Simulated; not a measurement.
# C2H5BS: short molecular-dynamics run in Python

Wanted for C2H5BS: a short molecular-dynamics run.

All numbers are computed with an electronic-structure code, driven from Python. Level of theory: BLYP/def2-SVP.

### 1 Starting point

Bond lengths: S1–C2 1.791 Å, C2–B3 1.588 Å, C2–C4 1.430 Å, B3–C4 1.525 Å, S1–H5 1.461 Å, C2–H6 1.128 Å, B3–H7 1.229 Å, C4–H8 1.133 Å, C4–H9 1.157 Å. Angles (14 of 16 angles, heavy atoms first): S1–C2–B3 109.8°, S1–C2–C4 116.4°, B3–C2–C4 60.4°, C2–B3–C4 54.7°, C2–C4–B3 64.9°, S1–C2–H6 121.3°, B3–C2–H6 116.3°, C4–C2–H6 117.1°, C2–S1–H5 91.7°, C2–B3–H7 151.8°, C4–B3–H7 153.2°, C2–C4–H8 115.1°, C2–C4–H9 118.4°, B3–C4–H8 112.1°.

No structure file is read: the coordinates are typed or built in the script.

### 2 Script

Input file c2h5bs.py:

```python
"""Molecular dynamics of one C2H5BS molecule."""

import dft as az
import numpy as np

SETTINGS = {
    "basis_set": "def2-SVP",
    "xc": "blyp",
    "n_steps": 40,
    "temperature_k": 500,
}


def main() -> None:
    geometry_ang = [
        ("S", [-0.4258, 0.3142, -1.865]),
        ("C", [0.1867, 0.5202, -0.1944]),
        ("B", [1.0449, -0.7486, 0.2227]),
        ("C", [-0.3245, -0.3858, 0.7865]),
        ("H", [-1.5082, 1.2681, -1.633]),
        ("H", [0.5599, 1.5187, 0.1731]),
        ("H", [2.0754, -1.4178, 0.1894]),
        ("H", [-1.1359, -1.0848, 0.4179]),
        ("H", [-0.384, -0.0305, 1.8857]),
    ]
    c2h5bs = az.Crystal.molecule()
    for symbol, xyz in geometry_ang:
        c2h5bs = c2h5bs.atom(symbol, xyz)

    calculation = (
        c2h5bs.calculation()
        .basis(gaussian=SETTINGS["basis_set"])
        .functional(SETTINGS["xc"])
    )
    symbols = [site.symbol for site in c2h5bs.cartesian_sites]
    start = np.array([site.position_ang for site in c2h5bs.cartesian_sites], dtype=float)
    summary = calculation.relax(force_tolerance=0.02).run(threads=1).report
    end = np.array(summary["positions_ang"])
    minimum = az.Crystal.molecule()
    for symbol, place in zip(symbols, end):
        minimum = minimum.atom(symbol, place.tolist())

    # dynamics from the relaxed geometry
    calculation = minimum.calculation()
    calculation = calculation.basis(gaussian=SETTINGS["basis_set"])
    calculation = calculation.functional(SETTINGS["xc"])
    calculation = calculation.md("nvt_nose_hoover", timestep=0.5, steps=SETTINGS["n_steps"], temperature=SETTINGS["temperature_k"], initial_velocities="maxwell_boltzmann", seed=84, thermostat_time=10)
    frames = []
    outcome = calculation.session().plan().execute(on_event=lambda e: frames.append(e["data"]) if e["event"] == "md_step" else None)
    print("t (fs)   E_pot (eV)      E_kin (eV)   T (K)   d(0-1) (A)")
    for f in frames[::2]:
        xyz = np.array(f["positions_ang"])
        print(f"{f['time_fs']:6.2f} {f['lagrangian_ev']:14.5f} {f['e_kin_ev']:10.5f} {f['temperature_k']:8.1f} {np.linalg.norm(xyz[0] - xyz[1]):9.4f}")
    kept = np.array([f["conserved_ev"] for f in frames])
    print(f"conserved energy moves by at most {1000 * np.ptp(kept):.3f} meV")
    symbols = [site.symbol for site in c2h5bs.cartesian_sites]
    with open("last_frame.xyz", "w") as handle:
        handle.write(f"{len(symbols)}\nt = {frames[-1]['time_fs']} fs\n")
        handle.writelines("{:2s} {:10.5f} {:10.5f} {:10.5f}\n".format(s, *xyz) for s, xyz in zip(symbols, frames[-1]["positions_ang"]))


if __name__ == "__main__":
    main()
```

### 3 Launch

Command:

```bash
$ python c2h5bs.py
```

Log:

```text
t (fs)   E_pot (eV)      E_kin (eV)   T (K)   d(0-1) (A)
  0.00   -13658.15510    0.45241    500.0    1.8324
  1.00   -13658.10830    0.40640    449.2    1.8283
  2.00   -13658.01074    0.31116    343.9    1.8241
  3.00   -13657.94560    0.24877    274.9    1.8195
  4.00   -13657.93831    0.24504    270.8    1.8150
  5.00   -13657.94529    0.25843    285.6    1.8109
  6.00   -13657.92580    0.24874    274.9    1.8079
  7.00   -13657.87924    0.21420    236.7    1.8065
  8.00   -13657.83676    0.18481    204.2    1.8070
  9.00   -13657.83700    0.19981    220.8    1.8094
 10.00   -13657.88609    0.26918    297.5    1.8135
 11.00   -13657.93852    0.35137    388.3    1.8190
 12.00   -13657.94762    0.39773    439.6    1.8254
 13.00   -13657.92620    0.41408    457.6    1.8318
 14.00   -13657.90638    0.42804    473.1    1.8381
 15.00   -13657.87672    0.42773    472.7    1.8441
 16.00   -13657.82642    0.40150    443.7    1.8501
 17.00   -13657.77059    0.36412    402.4    1.8561
 18.00   -13657.71852    0.32664    361.0    1.8622
 19.00   -13657.68234    0.30316    335.0    1.8682
 20.00   -13657.69195    0.32452    358.7    1.8739
conserved energy moves by at most 3.549 meV
```

Wall time 2.6 min (1 thread of Arm Neoverse V1, shared host); peak memory 0.19 GiB.

File last_frame.xyz afterwards:

```xyz
9
t = 20.0 fs
S     0.04745    0.48820   -1.75788
C     0.23093    0.75150    0.08830
B     0.78356   -0.73758   -0.01101
C    -0.38477   -0.37794    0.92399
H    -1.35046    0.28550   -1.91621
H     0.59461    1.83996    0.25571
H     1.78933   -1.42834   -0.27330
H    -1.40948   -0.57753    0.80515
H     0.07561   -0.21050    1.91086
```

### 4 Run by run

One row for each of the 2 runs:

| run | kind of run | energy from run 1 (eV) | SCF cycles in all | CPU time (s) |
| --- | --- | --- | --- | --- |
| 1 | relaxation | 0.0000 | 167 | 50 |
| 2 | dynamics | 0.4632 | 365 | 100 |

### 5 How the relaxation of run 1 went

The steps of the relaxation:

| step | energy from step 1 (eV) | largest force component (eV/Å) |
| --- | --- | --- |
| 1 | 0.0000 | 3.5113 |
| 2 | -0.4644 | 1.4809 |
| 3 | -0.5669 | 0.3733 |
| 4 | -0.5507 | 1.0399 |
| 5 | -0.5856 | 0.0805 |
| 6 | -0.5872 | 0.1245 |
| 7 | -0.5902 | 0.0371 |
| 8 | -0.5922 | 0.0577 |
| 9 | -0.5946 | 0.0737 |
| 10 | -0.5994 | 0.2897 |
| 11 | -0.6134 | 0.6428 |
| 12 | -0.6327 | 0.6116 |
| 13 | -0.6822 | 0.6214 |
| 14 | -0.7193 | 0.6338 |
| 15 | -0.7477 | 0.7019 |
| 16 | -0.7677 | 0.3830 |
| 17 | -0.7636 | 0.1630 |
| 18 | -0.7743 | 0.0280 |
| 19 | -0.7746 | 0.0126 |

Step 1 is the start. Steps 4, 17 were tried and not accepted.

Before: Bond lengths: S1–C2 1.791 Å, C2–B3 1.588 Å, C2–C4 1.430 Å, B3–C4 1.525 Å, S1–H5 1.461 Å, C2–H6 1.128 Å, B3–H7 1.229 Å, C4–H8 1.133 Å, C4–H9 1.157 Å. Angles (14 of 16 angles, heavy atoms first): S1–C2–B3 109.8°, S1–C2–C4 116.4°, B3–C2–C4 60.4°, C2–B3–C4 54.7°, C2–C4–B3 64.9°, S1–C2–H6 121.3°, B3–C2–H6 116.3°, C4–C2–H6 117.1°, C2–S1–H5 91.7°, C2–B3–H7 151.8°, C4–B3–H7 153.2°, C2–C4–H8 115.1°, C2–C4–H9 118.4°, B3–C4–H8 112.1°.

After: Bond lengths: S1–C2 1.832 Å, S1–B3 2.075 Å, C2–B3 1.550 Å, C2–C4 1.525 Å, B3–C4 1.576 Å, S1–H5 1.384 Å, C2–H6 1.099 Å, B3–H7 1.201 Å, C4–H8 1.109 Å, C4–H9 1.107 Å. Angles (14 of 21 angles, heavy atoms first): S1–C2–B3 75.1°, S1–C2–C4 104.5°, B3–C2–C4 61.7°, C2–S1–B3 46.2°, S1–B3–C2 58.6°, S1–B3–C4 92.6°, C2–B3–C4 58.4°, C2–C4–B3 60.0°, S1–C2–H6 119.0°, B3–C2–H6 145.7°, C4–C2–H6 132.0°, C2–S1–H5 102.0°, B3–S1–H5 106.6°, S1–B3–H7 119.4°.

### 6 The trajectory

One row in 2:

| time (fs) | T (K) | change of potential energy (meV/atom) | change of conserved energy (meV/atom) | mean square move (Å²) |
| --- | --- | --- | --- | --- |
| 0.0 | 500 | 0.0 | 0.00 | 0.0000 |
| 1.0 | 449 | 5.2 | 0.08 | 0.0008 |
| 2.0 | 344 | 16.0 | 0.24 | 0.0026 |
| 3.0 | 275 | 23.3 | 0.29 | 0.0049 |
| 4.0 | 271 | 24.1 | 0.20 | 0.0071 |
| 5.0 | 286 | 23.3 | 0.13 | 0.0091 |
| 6.0 | 275 | 25.5 | 0.14 | 0.0111 |
| 7.0 | 237 | 30.7 | 0.20 | 0.0131 |
| 8.0 | 204 | 35.4 | 0.28 | 0.0148 |
| 9.0 | 221 | 35.3 | 0.29 | 0.0160 |
| 10.0 | 297 | 29.9 | 0.20 | 0.0169 |
| 11.0 | 388 | 24.1 | 0.12 | 0.0175 |
| 12.0 | 440 | 23.1 | 0.17 | 0.0183 |
| 13.0 | 458 | 25.4 | 0.25 | 0.0194 |
| 14.0 | 473 | 27.6 | 0.23 | 0.0206 |
| 15.0 | 473 | 30.9 | 0.22 | 0.0221 |
| 16.0 | 444 | 36.5 | 0.27 | 0.0238 |
| 17.0 | 402 | 42.7 | 0.29 | 0.0256 |
| 18.0 | 361 | 48.5 | 0.31 | 0.0275 |
| 19.0 | 335 | 52.5 | 0.37 | 0.0292 |
| 20.0 | 359 | 51.5 | 0.38 | 0.0306 |

Positions (Å) and forces (eV/Å) at 20.0 fs:

```xyz
9

S     0.047    0.488   -1.758   -1.044   -0.673    0.720
C     0.231    0.751    0.088    1.453    1.023   -1.121
B     0.784   -0.738   -0.011    1.133    0.377   -0.781
C    -0.385   -0.378    0.924    1.758    1.237   -0.436
H    -1.350    0.286   -1.916    0.740    0.130    0.099
H     0.595    1.840    0.256   -0.643   -1.668    0.396
H     1.789   -1.428   -0.273   -0.846    0.536    0.246
H    -1.409   -0.578    0.805   -1.967   -0.562    0.279
H     0.076   -0.211    1.911   -0.583   -0.401    0.597
```

### 7 What came out

```
                              quantity            value
                         runs compared                2
      moves of the relaxation of run 1               16
                energy gained in run 1         0.775 eV
 last largest force component of run 1      0.0126 eV/Å
                     length of the run  40 steps, 20 fs
         mean temperature, second half            406 K
                         farthest move           0.33 Å
largest change of the conserved energy    0.39 meV/atom
```

**Reading.** Run 1: The relaxation took 16 moves; the largest shift is 1.102 Å, of atom 5 (H). So large a move can change the bonding: the results belong to the relaxed structure. The temperature swings between 204 and 500 K, with a mean of 406 K in the second half; 9 atoms fluctuate widely. The conserved energy stays within 0.39 meV/atom, so the time step holds. 20 fs show the first vibrations only, not equilibrium. Total energies depend on the basis set; only differences at equal settings carry meaning. The trajectory is only some femtoseconds long, and gives no averages; where the script doesn't relax first, it starts from a rough generated geometry.
